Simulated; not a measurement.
# CoSn3: one candidate structure, part 3 of 3

Aim: relax CoSn3 from this start, Cu3Au (L1_2) type (Pm-3m, No. 221), and see where it ends.

DFT r2SCAN, scalar-relativistic, plane waves, PAW. Earlier steps stand in the parts before.

## (4) Relaxing cell and atoms

Contents of input.yaml:

```yaml
crystal:
  lattice:
    - [4.4828482058, 0.0, 0.0]
    - [0.0, 4.4828482058, 0.0]
    - [0.0, 0.0, 4.4828482058]
  atoms:
    - { symbol: Co, position: [0.0, 0.0, 0.0], spin: 2.43 }
    - { symbol: Sn, position: [0.0, 0.5, 0.5] }
    - { symbol: Sn, position: [0.5, 0.0, 0.5] }
    - { symbol: Sn, position: [0.5, 0.5, 0.0] }
basis:
  ecutwfc: 500
kpoints:
  mp_grid: { grid: [10, 10, 10] }
hamiltonian:
  xc: r2scan
scf:
  occupations: { method: gaussian, width: 0.1 }
output:
  forces: true
  stress: true
  eigenvalues: true
  populations: true
magnetization:
  spin_polarized: true
relax:
  adjacent_minimum: "off"
  f_tol: 0.01
  max_steps: 80
  cell: { stress_tol: 0.05 }
```

Started as:

```
> dft run input.yaml --threads 1 --pin off --max-ram 3072MiB --backend cpu --events-out ev --progress --plain --runs-dir out
```

Log:

```text
Warning: RAYON_NUM_THREADS=1 ignored (pool sized by the plan → 1); use --threads N
Engine: dft, x86_64-unknown-linux-gnu
Pseudopotentials: kind: paw
Pseudopotential: Co, paw, valence charge 17, recommended cutoff 500 eV (meta_gga), Co.paw
Pseudopotential: Sn, paw, valence charge 14, recommended cutoff 500 eV (meta_gga), Sn.paw
Functional definition: r2SCAN
  parameter k0 = 0.174
  parameter k1 = 0.065
  parameter a1 = 4.9479
  exchange = r2scan_x(k0 = k0, k1 = k1, a1 = a1)
  correlation = r2scan_c
Crystal: 4 atoms, lattice volume = 90.087 Å³
Basis set: ecut = 500 eV, 2301 PW (Γ), exchange–correlation on 144×144×144 points (64 copies of the dense FFT grid, shifted against one another)
Bands: 37, of which v1, the nominal top of the filled ones, is band 30 counted from 1 (29 counted from 0)
Symmetry: 48 space group operations
Space group: Pm-3m (ITA 221), of the structure as read, at distance tolerance 4.5e-5 Å
Magnetic group: BNS 221.92 (UNI 1594), of the structure as read, at distance tolerance 4.5e-5 Å
k-points: 56 of 1000
Non-local potential: Co, projectors of the file, l = 0: 3, l = 1: 2, l = 2: 3, l = 3: 1
Non-local potential: Sn, projectors of the file, l = 0: 2, l = 1: 2, l = 2: 2, l = 3: 2
PAW form: soft (Blöchl's): semilocal exchange-correlation on the pseudo side does not see the compensation charge
PAW frozen core: Co, regenerated for the run's functional (the file was generated under x = pbe(κ = 0.804, μ = 0.2195149727645171), c = pbe(β = 0.06672455060314922))
PAW frozen core: Sn, regenerated for the run's functional (the file was generated under x = pbe(κ = 0.804, μ = 0.2195149727645171), c = pbe(β = 0.06672455060314922))
PAW one-centre angular grid: Co, 590 points (default); XC on 160 Gauss nodes
PAW one-centre angular grid: Sn, 590 points (default); XC on 249 of its mesh's 2787 points in the sphere
Initial density: superposition of atomic densities (chi_scale 0.1, normalization cell)
Starting moments: Σ|m| = 2.43 μB on 1 of 4 sites
Initial wavefunctions: pseudopotential atomic-orbital guess
Functional: x = r2scan, c = r2scan; τ floored in thin density (d = 2e-4 eV/Å³)
iter 1 solved again at ethr=2.02e-3 eV; its pass at ethr=3.10e-3 eV (dr2=1.19e0 eV) is discarded
SCF iter   1: F=—  HF=-23243.765471 eV  |F-HF|=—  |Δ(HF+E_count)|=         —  Δρ=2.53e-2 (↑1.49e-2 ↓2.53e-2)  dr2=1.32e0  dr2_τ=4.91e-3  dr2_m=4.78e-2  M=1.920 μB ∫|m|=2.316 μB  β_m=1.00  ethr=2.02e-3  ⟨swp⟩=2.0  Hψ=23493  notcnv=0
Mixer restart at iter 1: flushing history
preconditioner: auto → Kerker (q_TF=auto, 2.542 Å⁻¹)  [metal: Δε(μ)=0.007 eV  Ē_g=17.552 eV  σ=0.100 eV  W_gap=0.04  n_scr=26 (ndim 8)  ℏωp=27.9 eV  f_vac=0.000  D(μ)=5.67/eV (n_scr^D=56)]
spin=Collinear: Kerker preconditioning applied to the charge; magnetization (m = ρ↑ − ρ↓) channel mixes plain (no charge-response kernel on spin).
SCF iter   2: F=—  HF=-23244.332465 eV  |F-HF|=—  |Δ(HF+E_count)|=   5.67e-1  Δρ=1.42e-2 (↑1.04e-2 ↓1.42e-2)  dr2=5.74e-1  dr2_τ=4.52e-3  dr2_m=1.03e-2  M=1.869 μB ∫|m|=2.364 μB  β_m=0.78  ethr=2.02e-3  ⟨swp⟩=2.2  Hψ=6140  notcnv=0  defer=93  κ⁻¹=1.0e0(r=1)
SCF iter   3: F=—  HF=-23244.965506 eV  |F-HF|=—  |Δ(HF+E_count)|=   6.33e-1  Δρ=8.17e-3 (↑8.17e-3 ↓8.13e-3)  dr2=1.94e-1  dr2_τ=1.78e-3  dr2_m=8.43e-3  M=1.781 μB ∫|m|=2.332 μB  β_m=1.00  ethr=9.73e-4  ⟨swp⟩=2.6  Hψ=9115  notcnv=0  defer=192  κ⁻¹=1.2e-1(r=2)
SCF iter   4: F=—  HF=-23245.106055 eV  |F-HF|=—  |Δ(HF+E_count)|=         —  Δρ=6.87e-3 (↑6.87e-3 ↓5.06e-3)  dr2=9.65e-2  dr2_τ=1.08e-3  dr2_m=1.31e-2  M=1.749 μB ∫|m|=2.217 μB  β_m=1.00  ethr=3.29e-4  ⟨swp⟩=2.0  Hψ=5781  notcnv=0  defer=198
Mixer restart at iter 4: flushing history
SCF iter   5: F=—  HF=-23245.114041 eV  |F-HF|=—  |Δ(HF+E_count)|=   7.99e-3  Δρ=3.77e-3 (↑3.77e-3 ↓3.37e-3)  dr2=6.28e-2  dr2_τ=3.21e-4  dr2_m=3.75e-4  M=1.762 μB ∫|m|=2.189 μB  β_m=1.00  ethr=1.63e-4  ⟨swp⟩=1.6  Hψ=4837  notcnv=0  defer=196  κ⁻¹=1.0e0(r=1)
SCF iter   6: F=—  HF=-23245.114479 eV  |F-HF|=—  |Δ(HF+E_count)|=   4.38e-4  Δρ=3.80e-3 (↑1.76e-3 ↓3.80e-3)  dr2=1.23e-2  dr2_τ=2.23e-4  dr2_m=2.23e-3  M=1.809 μB ∫|m|=2.198 μB  β_m=1.00  ethr=1.06e-4  ⟨swp⟩=2.0  Hψ=5148  notcnv=0  defer=195  κ⁻¹=1.0e-1(r=2)
SCF iter   7: F=—  HF=-23245.119416 eV  |F-HF|=—  |Δ(HF+E_count)|=   4.94e-3  Δρ=2.60e-3 (↑1.43e-3 ↓2.60e-3)  dr2=5.86e-3  dr2_τ=2.13e-4  dr2_m=4.69e-4  M=1.842 μB ∫|m|=2.229 μB  β_m=1.00  ethr=2.08e-5  ⟨swp⟩=2.0  Hψ=6543  notcnv=0  defer=195  κ⁻¹=1.6e-2(r=3)
SCF iter   8: F=—  HF=-23245.126780 eV  |F-HF|=—  |Δ(HF+E_count)|=   7.36e-3  Δρ=1.42e-3 (↑6.50e-4 ↓1.42e-3)  dr2=2.80e-3  dr2_τ=5.62e-6  dr2_m=1.54e-4  M=1.893 μB ∫|m|=2.265 μB  β_m=1.00  ethr=9.93e-6  ⟨swp⟩=2.0  Hψ=7850  notcnv=0  defer=195  κ⁻¹=1.1e-3(r=4)
SCF iter   9: F=—  HF=-23245.128348 eV  |F-HF|=—  |Δ(HF+E_count)|=   1.57e-3  Δρ=7.42e-4 (↑4.95e-4 ↓7.42e-4)  dr2=6.67e-4  dr2_τ=2.92e-6  dr2_m=4.12e-5  M=1.908 μB ∫|m|=2.279 μB  β_m=1.00  ethr=4.75e-6  ⟨swp⟩=2.0  Hψ=6302  notcnv=0  defer=194  κ⁻¹=9.5e-4(r=5)
SCF iter  10: F=—  HF=-23245.128739 eV  |F-HF|=—  |Δ(HF+E_count)|=   3.90e-4  Δρ=6.05e-4 (↑4.29e-4 ↓6.05e-4)  dr2=4.31e-4  dr2_τ=5.64e-6  dr2_m=1.63e-5  M=1.921 μB ∫|m|=2.288 μB  β_m=1.00  ethr=1.13e-6  ⟨swp⟩=2.0  Hψ=7612  notcnv=0  defer=194  κ⁻¹=2.8e-4(r=6)
SCF iter  11: F=—  HF=-23245.129189 eV  |F-HF|=—  |Δ(HF+E_count)|=   4.50e-4  Δρ=1.78e-4 (↑1.07e-4 ↓1.78e-4)  dr2=3.58e-5  dr2_τ=2.96e-7  dr2_m=1.00e-5  M=1.921 μB ∫|m|=2.284 μB  β_m=1.00  ethr=7.30e-7  ⟨swp⟩=2.0  Hψ=7604  notcnv=0  defer=194  κ⁻¹=4.1e-5(r=7)
SCF iter  12: F=—  HF=-23245.129225 eV  |F-HF|=—  |Δ(HF+E_count)|=   3.63e-5  Δρ=6.66e-5 (↑6.34e-5 ↓6.66e-5)  dr2=7.48e-6  dr2_τ=9.48e-8  dr2_m=5.53e-8  M=1.922 μB ∫|m|=2.286 μB  β_m=1.00  ethr=6.07e-8  ⟨swp⟩=2.0  Hψ=5495  notcnv=0  defer=194  κ⁻¹=2.4e-5(r=8)
SCF iter  13: F=—  HF=-23245.129243 eV  |F-HF|=—  |Δ(HF+E_count)|=   1.74e-5  Δρ=3.73e-5 (↑3.73e-5 ↓3.67e-5)  dr2=2.72e-6  dr2_τ=3.19e-8  dr2_m=1.20e-7  M=1.924 μB ∫|m|=2.288 μB  β_m=1.00  ethr=1.27e-8  ⟨swp⟩=2.0  Hψ=7510  notcnv=0  defer=194  κ⁻¹=8.8e-6(r=8)
SCF iter  14: F=—  HF=-23245.129247 eV  |F-HF|=—  |Δ(HF+E_count)|=   4.33e-6  Δρ=3.33e-5 (↑3.14e-5 ↓3.33e-5)  dr2=2.48e-6  dr2_τ=1.87e-8  dr2_m=6.15e-9  M=1.924 μB ∫|m|=2.288 μB  β_m=1.00  ethr=4.61e-9  ⟨swp⟩=2.0  Hψ=7512  notcnv=0  defer=194  κ⁻¹=2.0e-5(r=8)
SCF iter  15: F=—  HF=-23245.129243 eV  |F-HF|=—  |Δ(HF+E_count)|=   3.57e-6  Δρ=4.29e-5 (↑7.38e-6 ↓4.29e-5)  dr2=1.88e-6  dr2_τ=6.39e-9  dr2_m=3.34e-7  M=1.924 μB ∫|m|=2.288 μB  β_m=1.00  ethr=4.20e-9  ⟨swp⟩=2.0  Hψ=7512  notcnv=0  defer=194  κ⁻¹=3.0e-5(r=8)
SCF iter  16: F=—  HF=-23245.129246 eV  |F-HF|=—  |Δ(HF+E_count)|=   2.69e-6  Δρ=1.18e-5 (↑5.28e-6 ↓1.18e-5)  dr2=1.43e-7  dr2_τ=1.82e-9  dr2_m=1.74e-8  M=1.924 μB ∫|m|=2.288 μB  β_m=1.00  ethr=3.19e-9  ⟨swp⟩=2.0  Hψ=7061  notcnv=0  defer=194  κ⁻¹=5.3e-6(r=8)
SCF iter  17: F=—  HF=-23245.129247 eV  |F-HF|=—  |Δ(HF+E_count)|=   6.10e-7  Δρ=1.75e-5 (↑4.40e-6 ↓1.75e-5)  dr2=2.52e-7  dr2_τ=2.35e-9  dr2_m=4.77e-8  M=1.924 μB ∫|m|=2.288 μB  β_m=1.00  ethr=2.42e-10  ⟨swp⟩=2.0  Hψ=7500  notcnv=0  defer=194  κ⁻¹=6.1e-7(r=8)
SCF iter  18: F=—  HF=-23245.129247 eV  |F-HF|=—  |Δ(HF+E_count)|=   2.91e-7  Δρ=6.82e-6 (↑2.95e-6 ↓6.82e-6)  dr2=6.39e-8  dr2_τ=5.36e-10  dr2_m=8.98e-9  M=1.923 μB ∫|m|=2.287 μB  β_m=1.00  ethr=2.42e-10  ⟨swp⟩=2.4  Hψ=7642  notcnv=0  defer=194  κ⁻¹=7.5e-6(r=8)
SCF iter  19: F=—  HF=-23245.129247 eV  |F-HF|=—  |Δ(HF+E_count)|=   8.20e-8  Δρ=4.57e-6 (↑1.56e-6 ↓4.57e-6)  dr2=1.51e-8  dr2_τ=1.61e-10  dr2_m=6.05e-9  M=1.923 μB ∫|m|=2.287 μB  β_m=1.00  ethr=1.08e-10  ⟨swp⟩=2.0  Hψ=7509  notcnv=0  defer=194  κ⁻¹=9.1e-6(r=8)
SCF iter  20: F=—  HF=-23245.129247 eV  |F-HF|=—  |Δ(HF+E_count)|=   1.11e-7  Δρ=1.78e-6 (↑9.09e-7 ↓1.78e-6)  dr2=1.68e-9  dr2_τ=2.02e-11  dr2_m=1.10e-9  M=1.923 μB ∫|m|=2.287 μB  β_m=1.00  ethr=2.55e-11  ⟨swp⟩=2.2  Hψ=7534  notcnv=0  defer=194  κ⁻¹=1.7e-5(r=8)
SCF iter  21: F=-23245.129247 eV  HF=-23245.129247 eV  |F-HF|=1.28e-8  |Δ(HF+E_count)|=   1.72e-8  Δρ=4.29e-6 (↑5.83e-7 ↓4.29e-6)  dr2=1.76e-8  dr2_τ=5.98e-11  dr2_m=3.61e-9  M=1.923 μB ∫|m|=2.287 μB  ethr=2.84e-12  ⟨swp⟩=6.9  Hψ=16311  notcnv=0
SCF 1 converged in 21 iterations: F = -23245.129247 eV  dr2 = 1.76e-8
relax step   1: F+E_penalty+E_count = -23245.12924697 eV  Δ(F+E_penalty+E_count) = +0.000e0 eV  max|allowed force component| = 4.335e-29 eV/Å  Δτ_max = 0.0000 Å  P = +0.361 GPa  Ω = 90.087 Å³  (21 SCF iters, dr2 threshold 1.00e-7 eV, accepted)
[... 21 lines left out ...]
relax step   2: F+E_penalty+E_count = -23245.12961661 eV  Δ(F+E_penalty+E_count) = -3.696e-4 eV  max|allowed force component| = 7.192e-29 eV/Å  Δτ_max = 0.0000 Å  P = -0.123 GPa  Ω = 90.873 Å³  energy of the carried Pulay correction = -2.031e-4 eV  (12 SCF iters, dr2 threshold 3.26e-7 eV, accepted)
[... 18 lines left out ...]
relax step   3: F+E_penalty+E_count = -23245.12974751 eV  Δ(F+E_penalty+E_count) = -1.309e-4 eV  max|allowed force component| = 2.192e-29 eV/Å  Δτ_max = 0.0000 Å  P = -0.002 GPa  Ω = 90.672 Å³  energy of the carried Pulay correction = -1.512e-4 eV  (12 SCF iters, dr2 threshold 3.80e-8 eV, accepted)
[... 20 lines left out ...]
relax step   4: F+E_penalty+E_count = -23245.12990725 eV  Δ(F+E_penalty+E_count) = -1.597e-4 eV  max|allowed force component| = 2.676e-29 eV/Å  Δτ_max = 0.0000 Å  P = +0.000 GPa  Ω = 90.672 Å³  stress off target by 1.27e-4 GPa  SCF on the basis re-selected at this cell (its energy is not comparable with the rows above)  (15 SCF iters)
basis re-selected at this cell: Δ(F+E_penalty+E_count) = -1.597e-4 eV, ΔP = +0.002 GPa vs the last step (what re-selecting the basis moved, of the pressure what is left beyond the Pulay correction that the steps carried, after the strain that the cell walked since its last selection, with what the two solves' SCF thresholds leave and, on support functions, any second-order correction that the steps lacked; it is no measure of the basis error at this ecutwfc). This SCF's stress stands 1.27e-4 GPa from its target on what of the cell is left free (relax.cell.stress_tol is 5.00e-2 GPa) and its largest allowed force component is 2.68e-29 eV/Å (relax.f_tol is 1.00e-2 eV/Å): within both
SCF converged after 15 iterations
Stability not checked: this state was not tested for a lower state beside it, because the mixer in use, unlike msr1, does not test its closes by its own steps (another_mixer; see scf.mixing.algorithm and scf.lower_state_search)
Magnetization: 1.9384 μB (30.4692 up, 28.5308 down)
Absolute magnetization: 2.2966 μB (∫|ρ↑−ρ↓|, with the PAW one-centre terms)
Spin contamination: 0.2475 ħ² per cell (⟨S²⟩ above its minimum at these occupations)
Per-site moments (μB) at R_I (Å): [(2.046477374466557, 1.310387591586962), (-0.007851346967112496, 1.310387591586962), (-0.007851346967112186, 1.310387591586962), (-0.007851346967112652, 1.310387591586962)]
Free energy (F): -23245.129907 eV
Harris-Foulkes:  -23245.129907 eV  (|F-HF|=2.18e-11)
Internal energy: -23245.104820 eV  (E = F + TS)
E sigma→0 (E₀):  -23245.117364 eV
Entropy (-TS):   -0.025087 eV (-6.272 meV/atom)
Fermi energy:    12.327705 eV
--- Per-component energies (eV) ---
  E_band       = -592.192898
  E_kinetic    = 1007.522359
  E_local      = -5983.252135  (includes V_loc(G=0)·N_el)
  E_nonlocal   = 370.732515
  E_hartree    = 3062.765466
  E_xc         = -1278.838565
  E_vxc        = -539.323203  (∫ρ·V_xc dr)
  E_paw        = -14007.131768  (= ΣΔE_a)
  E_vpaw       = -1607.975484  (= ΣTr[D̂ρ^β])
  E_aug_tail   = 0.000040  (compensation charges beyond the density's cutoff)
  E_vtau       = 34.571803  (kinetic-family band-sum trace: ∫τ·v_τ [+ j·A + Jᵃ·Aᵃ] dr)
  E_ewald      = -6418.813486
  E_core_change = 1.910753  (= ΣΔE_core)
  E_smearing   = -0.025087  (= −TS)
  E_closure    = 0.000000  (closes the sum)
  Σ components = -23245.129907   (vs F -23245.129907, Δ=0.00e0)
--- Forces (eV/Å), atoms counted from 1 ---
  atom   1  Co     0.00000000     0.00000000    -0.00000000
  atom   2  Sn     0.00000000     0.00000000     0.00000000
  atom   3  Sn    -0.00000000     0.00000000     0.00000000
  atom   4  Sn     0.00000000     0.00000000     0.00000000
  max |Σ_I F_I| component: 1.60e-29 eV/Å
--- Stress (GPa, compression-positive) ---
        0.000127      -0.000000      -0.000000
       -0.000000       0.000127       0.000000
       -0.000000       0.000000       0.000127
  P = ⅓ Tr σ = 0.0001 GPa (0.001 kbar)
--- Band table (eV; the first three rows and the last of 112) ---
  k-point 0 ↑: bands = ["-87.9419", "-49.8020", "-49.8020", "-49.8020", "-10.3024", "-10.3024", "-10.3024", "-10.2884", "-10.1309", "-10.1309", "-10.0168", "-10.0168", "-10.0168", "-10.0074", "-10.0074", "-9.8892", "-9.8809", "-9.8809", "-9.8809", "0.1839", "7.4762", "7.4762", "8.5609", "8.5609", "8.5609", "8.8893", "8.8893", "8.8893", "10.2858", "10.2858", "12.0702", "15.3070", "15.3070", "15.3070", "16.7859", "16.7859", "16.7859"]
[... 3 lines left out ...]
--- Relaxed structure (3 steps of the walk, 3 accepted, 1 SCFs on fresh bases) ---
  F+E_penalty+E_count = -23245.12990725 eV   max|allowed force component| = 2.676e-29 eV/Å   (the final SCF, on the basis selected at the relaxed cell)
  cell:  # Å, volume = 90.6718 Å³
    - [4.49252825209139, -5.781551415084338e-34, -6.419766481290787e-35]
    - [-3.2136448225680246e-34, 4.49252825209139, 0.0]
    - [-3.209883240645393e-34, 0.0, 4.49252825209139]
  atoms:
    - { symbol: Co, position: [3.2370782740056884e-47, 1.9579124885263945e-37, -4.4752285451357386e-37] }
    - { symbol: Sn, position: [-1.1251804876546125e-46, 0.5, 0.5] }
    - { symbol: Sn, position: [0.5, -4.7549303303737625e-37, 0.5] }
    - { symbol: Sn, position: [0.5, 0.5, -6.712842817890844e-37] }
--- Löwdin populations: 4 sites ---
  site symbol       q [e]    m [muB]
     0     Co     16.3973     2.0235
     1     Sn     14.1112    -0.0204
     2     Sn     14.1112    -0.0204
     3     Sn     14.1112    -0.0204
  spilling = 0.004563 (of n_electrons = 59.000000)
```

Run time: 2.5 min. Hardware: 1 thread of Intel Xeon 6975P-C (Granite Rapids), shared host; peak memory 0.91 GiB.

The steps of the relaxation:

```
step  energy from step 1 (eV/cell)  largest force component (eV/Å)  pressure (GPa)  volume (Å³)
   1                        0.0000                          0.0000            0.36        90.09
   2                       -0.0004                          0.0000           -0.12        90.87
   3                       -0.0005                          0.0000            0.00        90.67
   4                       -0.0007                          0.0000            0.00        90.67
```

Step 1 is the start. Step 4 repeats the geometry before it on a plane-wave basis chosen anew for that cell, so its energy need not be comparable with the rows above.

|  | before | after | change |
| --- | --- | --- | --- |
| a (Å) | 4.483 | 4.493 | +0.2 % |
| b (Å) | 4.483 | 4.493 | +0.2 % |
| c (Å) | 4.483 | 4.493 | +0.2 % |
| volume (Å³/atom) | 22.52 | 22.67 | +0.6 % |
| shortest distance (Å) | 3.170 | 3.177 | +0.2 % |
| space group (0.01 Å) | Pm-3m | Pm-3m | same |

Forces and stress were held to the start's 48 operations: a distortion of lower symmetry was not tested.

Per atom:

| atom | moment in the atom's sphere (μB) | Löwdin electrons |
| --- | --- | --- |
| Co1 | 2.05 | 16.40 |
| Sn2 | -0.01 | 14.11 |
| Sn3 | -0.01 | 14.11 |
| Sn4 | -0.01 | 14.11 |

The Löwdin counts miss 0.27 of the 59 electrons, which the atomic orbitals do not span, so they are no charges.

## (5) Results

What follows sums up all 3 parts. Changes of volume or cell count from the first structure of part 1.

Formation energies count from the elements, computed with the same settings in runs not shown here.

```
                          quantity                                                                      value
                              cell  a = 4.493 Å, b = 4.493 Å, c = 4.493 Å, α = 90.00°, β = 90.00°, γ = 90.00°
                       space group                                                            Pm-3m (No. 221)
                            volume                                                              22.67 Å³/atom
                   gap on the mesh                                                               none (metal)
formation energy from the elements                                                             +0.583 eV/atom
                    largest moment                                                                    2.05 μB
```

The space group stayed Pm-3m, and from the first guess the volume went from 20.45 to 22.67 Å³/atom. The formation energy of +0.58 eV/atom is positive, so the elements lie lower than this structure; another structure of the compound can lie lower. Other magnetic orders or occupations could lie lower; they were not searched in full.
